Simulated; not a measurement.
**doublet SnSe+ at 6 levels**

Wanted: a comparison of 6 runs (U-revPBE/STO-3G, UB2PLYP/STO-3G, UBHLYP/STO-3G, UPBE/STO-3G, UCCSDT(Q)/STO-3G, UCCSDT/STO-3G) of doublet SnSe+. 

Program for the calculation: unnamed code.

## Step 1: The structure to begin with

SnSe+: 2 atoms, total charge +1, spin state doublet. As SMILES of the parent species, `[Se][Sn]`. Geometry: a GFN2-xTB relaxation, a rough one for these elements and not checked as a minimum. That shape belongs to the parent species and isn't relaxed for this state.

Bond lengths: Se1–Sn2 2.338 Å.

## Step 2: The energy at U-revPBE/STO-3G (run 1)

in.yaml

```yaml
crystal:
  periodic: [false, false, false]
  atoms:
    - {symbol: Se, position_ang: [0.000000, 0.000000, 0.000000]}
    - {symbol: Sn, position_ang: [0.000000, 0.000000, 2.338340]}
basis:
  gaussian:
    orbitals: STO-3G
hamiltonian:
  xc: {name: revPBE}
magnetization:
  spin_polarized: true
  initial_magnetization: 1
accuracy: high
total_charge: 1
```

Launch:

```console
$ dft run in.yaml --threads 1 --pin off --max-ram 2610MiB --events-out events.jsonl --progress --plain --runs-dir runs
```

The log of the run:

```text
Warning: RAYON_NUM_THREADS=1 ignored (pool sized by the plan → 1); use --threads N
Functional definition: revPBE
  name "revPBE"
  parameter kappa = 1.245
  parameter beta = 0.06672455060314922
  exchange = pbe_x(kappa = kappa, mu = beta*pi^2/3)
  correlation = pbe_c(beta = beta)
711 factors; integrals over basis functions are off by at most 1.0e-8 eV
mean field evaluation 1: about -226917.1957 eV, gradient 2.4e1 eV
mean field evaluation 2: about -226832.9278 eV, gradient 6.2e1 eV
mean field evaluation 4: about -226926.7518 eV, gradient 6.3e0 eV
mean field evaluation 8: about -226927.1519 eV, gradient 1.7e-1 eV
mean field evaluation 16: about -226927.1524 eV, gradient 1.4e-5 eV
mean field evaluation 32: about -226926.8542 eV, gradient 7.0e-1 eV
mean field -226927.15243827 eV, -8339.4190353581 hartree, gradient 2.6e-9 eV, S^2 0.760470; 6 other end points of the search recorded, 0 dependent functions left out
reference -226927.15244048 eV, -8339.4190354392 hartree; 42, 41 occupied and 3, 4 virtual orbitals, 711 factors
Total energy: -226927.15244048 eV, -8339.4190354392 hartree
```

Wall time 6.9 s (1 thread of Arm Neoverse V1, shared host); peak memory 0.14 GiB.

## Step 3: A single-point energy at UB2PLYP/STO-3G (run 2)

input.yaml

```yaml
crystal:
  periodic: [false, false, false]
  atoms:
    - {symbol: Se, position_ang: [0.000000, 0.000000, 0.000000]}
    - {symbol: Sn, position_ang: [0.000000, 0.000000, 2.338340]}
basis:
  gaussian:
    orbitals: STO-3G
total_charge: 1
magnetization:
  spin_polarized: true
  initial_magnetization: 1
hamiltonian:
  xc: {name: B2PLYP}
correlation:
  frozen_orbitals: {Se: 9, Sn: 18}
accuracy: high
```

Launch:

```console
$ dft run input.yaml --threads 1 --pin off --max-ram 2610MiB --events-out events.jsonl --progress --plain --runs-dir runs
```

The log of the run (excerpt; [...] marks lines left out):

```text
Warning: RAYON_NUM_THREADS=1 ignored (pool sized by the plan → 1); use --threads N
Functional definition: B2PLYP
  name "B2PLYP"
[...]
711 factors; integrals over basis functions are off by at most 1.0e-8 eV
[...]
mean field -226920.71557886 eV, -8339.1824851376 hartree, gradient 1.5e-8 eV, S^2 0.772945; 7 other end points of the search recorded, 0 dependent functions left out
27 core orbitals not correlated: weight in the atoms' cores, before any rotation towards them, 1.000 or more for the frozen orbitals, at most 0.000 for the correlated occupied ones
reference -226920.71559574 eV, -8339.1824857582 hartree; 15, 14 occupied and 3, 4 virtual orbitals, 711 factors
second order -1.57439735 eV of doubles, -0.00000000 eV of singles
Total energy: -226921.14068303 eV, -8339.1981074278 hartree
```

Run time: 26 s. Hardware: 1 thread of Arm Neoverse V1, shared host; peak memory 0.27 GiB.

Run 3 isn't shown in full; the table further down has it.

## Step 4: A single-point energy at UPBE/STO-3G (run 4)

molecule.yaml

```yaml
crystal:
  periodic: [false, false, false]
  atoms:
    - {symbol: Se, position_ang: [0.000000, 0.000000, 0.000000]}
    - {symbol: Sn, position_ang: [0.000000, 0.000000, 2.338340]}
basis:
  gaussian: {orbitals: STO-3G}
total_charge: 1
magnetization: {spin_polarized: true, initial_magnetization: 1}
hamiltonian: {xc: pbe}
accuracy: high
```

Launch:

```console
$ dft run molecule.yaml --threads 1 --pin off --max-ram 2610MiB --events-out events.jsonl --progress --plain --runs-dir runs
```

The log of the run:

```text
Warning: RAYON_NUM_THREADS=1 ignored (pool sized by the plan → 1); use --threads N
Functional definition: PBE
  name "PBE"
  parameter kappa = 0.804
[... 3 set-up lines as earlier in the session ...]
711 factors; integrals over basis functions are off by at most 1.0e-8 eV
mean field evaluation 1: about -226904.3744 eV, gradient 2.4e1 eV
mean field evaluation 2: about -226819.7044 eV, gradient 6.3e1 eV
mean field evaluation 4: about -226913.9523 eV, gradient 6.6e0 eV
mean field evaluation 8: about -226914.3949 eV, gradient 4.2e-2 eV
mean field evaluation 16: about -226914.3950 eV, gradient 1.1e-5 eV
mean field evaluation 32: about -226914.1021 eV, gradient 7.2e-1 eV
mean field -226914.39497727 eV, -8338.9502073135 hartree, gradient 4.0e-9 eV, S^2 0.757639; 6 other end points of the search recorded, 0 dependent functions left out
reference -226914.39497904 eV, -8338.9502073786 hartree; 42, 41 occupied and 3, 4 virtual orbitals, 711 factors
Total energy: -226914.39497904 eV, -8338.9502073786 hartree
```

Wall time 6.9 s (1 thread of Arm Neoverse V1, shared host); peak memory 0.14 GiB.

Run 5 isn't shown in full; the table further down has it.

## Step 5: A single-point energy at UCCSDT/STO-3G (run 6)

run.yaml

```yaml
crystal:
  periodic: [false, false, false]
  atoms:
    - {symbol: Se, position_ang: [0.000000, 0.000000, 0.000000]}
    - {symbol: Sn, position_ang: [0.000000, 0.000000, 2.338340]}
basis:
  gaussian:
    orbitals: STO-3G
total_charge: 1
magnetization:
  spin_polarized: true
  initial_magnetization: 1
correlation:
  method: ccsdt
  frozen_orbitals: {Se: 9, Sn: 18}
accuracy: high
scf:
  omitted_lower_state_checks: [cluster_reference, increment]
```

Launch:

```console
$ dft run run.yaml --threads 1 --pin off --max-ram 2610MiB --events-out events.jsonl --progress --plain --runs-dir runs
```

The log of the run:

```text
Warning: RAYON_NUM_THREADS=1 ignored (pool sized by the plan → 1); use --threads N
[... 23 lines left out ...]
27 core orbitals not correlated: weight in the atoms' cores, before any rotation towards them, 1.000 or more for the frozen orbitals, at most 0.000 for the correlated occupied ones
[... 71 lines left out ...]
Total energy: -226854.32304832 eV, -8336.7426046430 hartree
Checks for a lower state left out: cluster_reference, increment
```

It took 30 s on 1 thread of Arm Neoverse V1, shared host; peak memory 0.27 GiB.

## Step 6: The series

| run | level | frozen core orbitals | energy (Eh) | ⟨S²⟩ | wall time |
| --- | --- | --- | --- | --- | --- |
| 1 | U-revPBE/STO-3G | – | -8339.419035 | 0.760 | 6.9 s |
| 2 | UB2PLYP/STO-3G | 27 | -8339.198107 | 0.773 | 26 s |
| 3 | UBHLYP/STO-3G | – | -8340.266690 | 0.755 | 13 s |
| 4 | UPBE/STO-3G | – | -8338.950207 | 0.758 | 6.9 s |
| 5 | UCCSDT(Q)/STO-3G | 27 | -8336.742801 | 0.971 | 40 s |
| 6 | UCCSDT/STO-3G | 27 | -8336.742605 | 0.971 | 30 s |

## Step 7: Results

```
                                           quantity           value
                                run 6: total energy  -8336.74260 Eh
run 6: correlation energy (27 core orbitals frozen)       -53.9 mEh
           run 6: ⟨S²⟩ of the reference determinant           0.971
                               run 6: T1 diagnostic           0.053
```

**Reading.** Totals of different functionals can't be ranked against each other. In runs 5, 6 the T1 diagnostic is large, so a single reference may not serve. In runs 1, 2, 3, 4, 5, 6 the basis is minimal, so dipoles, gaps and forces are rough. In runs 1, 2, 3, 4, 5, 6 relativity is left out where basis or elements ask for it. Spin contamination of the reference: run 5 ⟨S²⟩ = 0.97, run 6 ⟨S²⟩ = 0.97. All runs together took 2 min, the longest 40 s.
